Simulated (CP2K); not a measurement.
# CH6AlBClNS (SMILES B[C](N)(S)[AlH][Cl]) at GFN1-xTB

Aim: the energy difference between two shapes of CH6AlBClNS at GFN1-xTB, from 2 runs. 

The calculation is run with CP2K 2026.2.

1 further run of the same task is left out (set aside as unsound or not needed).

## Step 1: The system as given

CH6AlBClNS has 12 atoms, charge 0, and is taken as a singlet. As SMILES, `B[C](N)(S)[AlH][Cl]`. Geometry: a rough force-field guess. This is one conformer, not always the lowest.

Bond lengths: B1–C2 1.540 Å, C2–N3 1.464 Å, C2–S4 1.859 Å, C2–Al5 2.010 Å, Al5–Cl6 2.227 Å, B1–H7 1.198 Å, B1–H8 1.214 Å, N3–H9 1.076 Å, N3–H10 1.052 Å, S4–H11 1.470 Å, Al5–H12 1.607 Å. Some angles: B1–C2–N3 108.5°, B1–C2–S4 111.2°, B1–C2–Al5 109.6°, N3–C2–S4 111.4°, N3–C2–Al5 109.2°, S4–C2–Al5 106.9°, C2–Al5–Cl6 120.5°, C2–B1–H7 119.1°, C2–B1–H8 118.4°, C2–N3–H9 104.9°.

## Step 2: Energy and forces at GFN1-xTB

run.inp

```
&GLOBAL
 PROJECT_NAME run
 RUN_TYPE ENERGY_FORCE
 PRINT_LEVEL MEDIUM
&END GLOBAL

&FORCE_EVAL
 METHOD Quickstep
 &DFT
  &QS
   METHOD XTB
   EPS_DEFAULT 1.0E-10
   &XTB
    GFN_TYPE 1
    CHECK_ATOMIC_CHARGES F
   &END XTB
  &END QS
  &POISSON
   PERIODIC NONE
   POISSON_SOLVER ANALYTIC
  &END POISSON
  &SCF
   SCF_GUESS ATOMIC
   EPS_SCF 1.0E-06
   MAX_SCF 150
   &DIAGONALIZATION
    ALGORITHM STANDARD
   &END DIAGONALIZATION
   &MIXING
    METHOD BROYDEN_MIXING
    ALPHA 0.4
    NBUFFER 8
   &END MIXING
  &END SCF
  &PRINT
   &MOMENTS
    PERIODIC F
    REFERENCE COM
    MAX_MOMENT 1
   &END MOMENTS
   &MO ON
    ENERGIES T
    OCCUPATION_NUMBERS T
    NDIGITS 6
    &EACH
     QS_SCF 0
    &END EACH
    ADD_LAST NUMERIC
   &END MO
   &HIRSHFELD OFF
   &END HIRSHFELD
  &END PRINT
 &END DFT
 &SUBSYS
  &CELL
   ABC 16.6 17.4 15.5
   PERIODIC NONE
  &END CELL
  &COORD
   B      6.736450     8.265800     7.703700
   C      8.243250     8.041400     7.479200
   N      8.415950     6.855500     6.639100
   S      9.144450     7.863700     9.094900
   Al     9.030350     9.636100     6.541600
   Cl     7.750550    11.380000     6.011100
   H      5.992450     8.199700     6.767200
   H      6.391250     9.104300     8.511000
   H      9.480150     6.699400     6.596600
   H      8.058250     6.020000     7.169800
   H      8.312550     6.718100     9.488900
   H     10.607550     9.680800     6.237900
  &END COORD
 &END SUBSYS
 &PRINT
  &FORCES ON
  &END FORCES
 &END PRINT
&END FORCE_EVAL
```

Started as:

```
$ OMP_NUM_THREADS=1 cp2k.psmp -i run.inp > run.out 2>&1
```

Standard output:

```text
CP2K| version string:                                       CP2K version 2026.2
 CP2K| Input file name                                                   run.inp

 GLOBAL| Basis set file name                                           BASIS_SET
 GLOBAL| Potential file name                                           POTENTIAL
 GLOBAL| Coordinate file name                                      __STD_INPUT__
 GLOBAL| Method name                                                        CP2K
 GLOBAL| Project name                                                        run
 GLOBAL| Run type                                                   ENERGY_FORCE
 GLOBAL| FFT library                                                       FFTW3
 GLOBAL| Diagonalization library                                       ScaLAPACK
 GLOBAL| Global print level                                               MEDIUM
 GLOBAL| Total number of message passing processes                             1
 GLOBAL| Number of threads for this process                                    1
 GLOBAL| CPU model name                                                  UNKNOWN

 CELL| Volume [angstrom^3]:                                          4477.020000
 CELL| Vector a [angstrom]:      16.600     0.000     0.000   |a| =    16.600000
 CELL| Vector b [angstrom]:       0.000    17.400     0.000   |b| =    17.400000
 CELL| Vector c [angstrom]:       0.000     0.000    15.500   |c| =    15.500000
 CELL| Angle (b,c), alpha [degree]:                                    90.000000
 CELL| Angle (a,c), beta  [degree]:                                    90.000000
 CELL| Angle (a,b), gamma [degree]:                                    90.000000
 CELL| Numerically orthorhombic:                                             YES
 CELL| Periodicity                                                          NONE

 GENERATE|  Preliminary Number of Bonds generated:                             0
 GENERATE|  Achieved consistency in connectivity generation.

 xTB| Parameter file                                             xTB1_parameters
 xTB| Basis expansion STO-NG                                                   6
 xTB| Basis expansion STO-NG for Hydrogen                                      4
 xTB| Repulsive pair potential accuracy                               0.1000E-09
 xTB| Repulsive enhancement factor                                      0.000000
 xTB| Halogen interaction potential                                            T
 xTB| Halogen interaction potential cutoff radius                         20.000
 xTB| Nonbonded interactions                                                   F
 xTB| vdW potential type:                                              DFTD3(BJ)
 xTB| D3 Dispersion: Parameter                                         dftd3.dat
 xTB| Huckel constants ks kp kd                        1.850     2.250     2.000
 xTB| Huckel constants ksp k2sh                                  2.080     2.850
 xTB| Mataga-Nishimoto exponent                                            2.000
 xTB| Repulsion potential exponent                                         1.500
 xTB| Coordination number scaling kcn(s) kcn(p) kc     0.006    -0.003    -0.005
 xTB| Electronegativity scaling                                           -0.007
 xTB| Halogen potential scaling kxr kx2                          1.300     0.440
 xTB| SCC mixer:                                                       AUTO
 xTB| tblite accuracy:                                                 1.000E+00
 xTB| tblite SCC mixer damping:                                            0.400
 xTB| tblite SCC mixer iterations:                                           250
 xTB| tblite SCC mixer memory:                                               250
 xTB| tblite SCC mixer solver:                                         GVD
 xTB| tblite SCC mixer omega0:                                         1.000E-02
 xTB| tblite SCC mixer min weight:                                     1.000E+00
 xTB| tblite SCC mixer max weight:                                     1.000E+05
 xTB| tblite SCC mixer weight factor:                                  1.000E-02

 vdW POTENTIAL|                                                   Pair Potential
 vdW POTENTIAL|          DFT-D3 (Version 3.1)
 vdW POTENTIAL|          Potential Form: S. Grimme et al, JCP 132: 154104 (2010)
 vdW POTENTIAL|          BJ Damping: S. Grimme et al, JCC 32: 1456 (2011)
 vdW POTENTIAL|          Cutoff Radius [Bohr]:                             15.00
 vdW POTENTIAL|          s6 Scaling Factor:                               1.0000
 vdW POTENTIAL|          a1 Damping Factor:                               0.6300
 vdW POTENTIAL|          s8 Scaling Factor:                               2.4000
 vdW POTENTIAL|          a2 Damping Factor:                               5.0000
 vdW POTENTIAL|          Cutoff for CN calculation:                   0.1000E-05

 ATOMIC KIND INFORMATION

  1. Atomic kind: B                                     Number of atoms:       1

     Orbital Basis Set                                              Boron_STO-6G

       Number of orbital shell sets:                                           2
       Number of orbital shells:                                               2
       Number of primitive Cartesian functions:                               12
       Number of Cartesian basis functions:                                    4
       Number of spherical basis functions:                                    4
       Norm type:                                                              2

[... 160 lines left out ...]
  Step     Update method      Time    Convergence         Total energy    Change
[... 51 lines left out ...]
  *** SCF run converged in    49 steps ***

  Core Hamiltonian energy:                                    -19.31330113781538
  Repulsive potential energy:                                   0.09353390565587
  Electronic energy:                                            0.02325394376456
  DFTB3 3rd order energy:                                       0.00149877040620
  Dispersion energy:                                           -0.00560739665082
  Correction for halogen bonding:                               0.00000000000000

  Total energy:                                               -19.20062191463957

 MULLIKEN POPULATION ANALYSIS

  # Atom   Element   Kind        Atomic population                    Net charge
       1     B          1                 2.820500                      0.179500
       2     C          2                 3.956484                      0.043516
       3     N          3                 5.441916                     -0.441916
[... 8 lines of this table left out ...]
      12     H          7                 1.089331                     -0.089331
 # Total charge                          34.000000                     -0.000000

 TB_DIPOLE| Dipole type                                             non-periodic
 TB_DIPOLE| Ref. Point [Bohr]      15.82747378      17.11730060      13.65240839
 TB_DIPOLE| Moment [a.u.]           0.39992011      -1.12859637       0.40252029
 TB_DIPOLE| Moment [Debye]          1.01649542      -2.86860556       1.02310444
 TB_DIPOLE| Derivative [a.u.]       0.00000000       0.00000000       0.00000000

 MO| EIGENVALUES AND OCCUPATION NUMBERS
 MO|
 MO|  Index      Eigenvalue [a.u.]        Eigenvalue [eV]             Occupation
 MO|      1              -0.903531             -24.586334               2.000000
 MO|      2              -0.869376             -23.656915               2.000000
 MO|      3              -0.761636             -20.725164               2.000000
[... 13 lines of this table left out ...]
 MO|     17              -0.409280             -11.137074               2.000000
 MO| Sum:                                                              34.000000
 MO| E(Fermi):           -0.409280 a.u.        -11.137074 eV

 ENERGY| Total FORCE_EVAL ( QS ) energy [hartree]            -19.200621921213557

 FORCES| Atomic forces [hartree/bohr]
 FORCES|   Atom     x               y               z               |f|
 FORCES|      1  4.70941284E-03  4.14692111E-02 -1.21893296E-02   4.34793491E-02
 FORCES|      2 -2.52756026E-02 -1.91647695E-02  1.34466435E-02   3.44522379E-02
 FORCES|      3  4.54634593E-02 -1.70705453E-02  1.17432808E-02   4.99623287E-02
[... 9 lines of this table left out ...]
 FORCES| Sum    -1.73472348E-18  2.74303150E-17  5.81999726E-16
 FORCES| Total atomic force                                       5.82648361E-16

 MEMORY| Estimated peak process memory [MiB]                                 153

 -------------------------------------------------------------------------------
 ----                             MULTIGRID INFO                            ----
 -------------------------------------------------------------------------------
 total grid count     :         11342              cutoff [a.u.]            1.00

 -------------------------------------------------------------------------------
 -                                                                             -
 -                                T I M I N G                                  -
 -                                                                             -
 -------------------------------------------------------------------------------
 SUBROUTINE                       CALLS  ASD         SELF TIME        TOTAL TIME
                                MAXIMUM       AVERAGE  MAXIMUM  AVERAGE  MAXIMUM
 CP2K                                 1  1.0    0.005    0.005    0.130    0.130
 qs_forces                            1  2.0    0.000    0.000    0.065    0.065
 qs_energies                          1  3.0    0.000    0.000    0.062    0.062
 qs_init_subsys                       1  2.0    0.003    0.003    0.060    0.060
 scf_env_do_scf                       1  4.0    0.000    0.000    0.057    0.057
 scf_env_do_scf_inner_loop           49  5.0    0.002    0.002    0.057    0.057
 qs_dispersion_pairpot_init           1  3.0    0.047    0.047    0.047    0.047
 qs_scf_new_mos                      49  6.0    0.000    0.000    0.043    0.043
 cp_dbcsr_plus_fm_fm_t               51  8.0    0.000    0.000    0.020    0.020
 calculate_dm_sparse                 50  7.0    0.000    0.000    0.020    0.020
 eigensolver                         50  7.0    0.002    0.002    0.017    0.017
 dbcsr_multiply_generic              51  9.0    0.001    0.001    0.016    0.016
 cp_fm_syevd                         50  8.0    0.013    0.013    0.013    0.013
 qs_ks_update_qs_env                 49  6.0    0.000    0.000    0.009    0.009
 rebuild_ks_matrix                   50  6.9    0.000    0.000    0.008    0.008
 -------------------------------------------------------------------------------

 -------------------------------------------------------------------------------
```

Wall time 0.34 s (1 thread of Arm Neoverse V2, shared host).

(Part 1 of 2 ends here.)
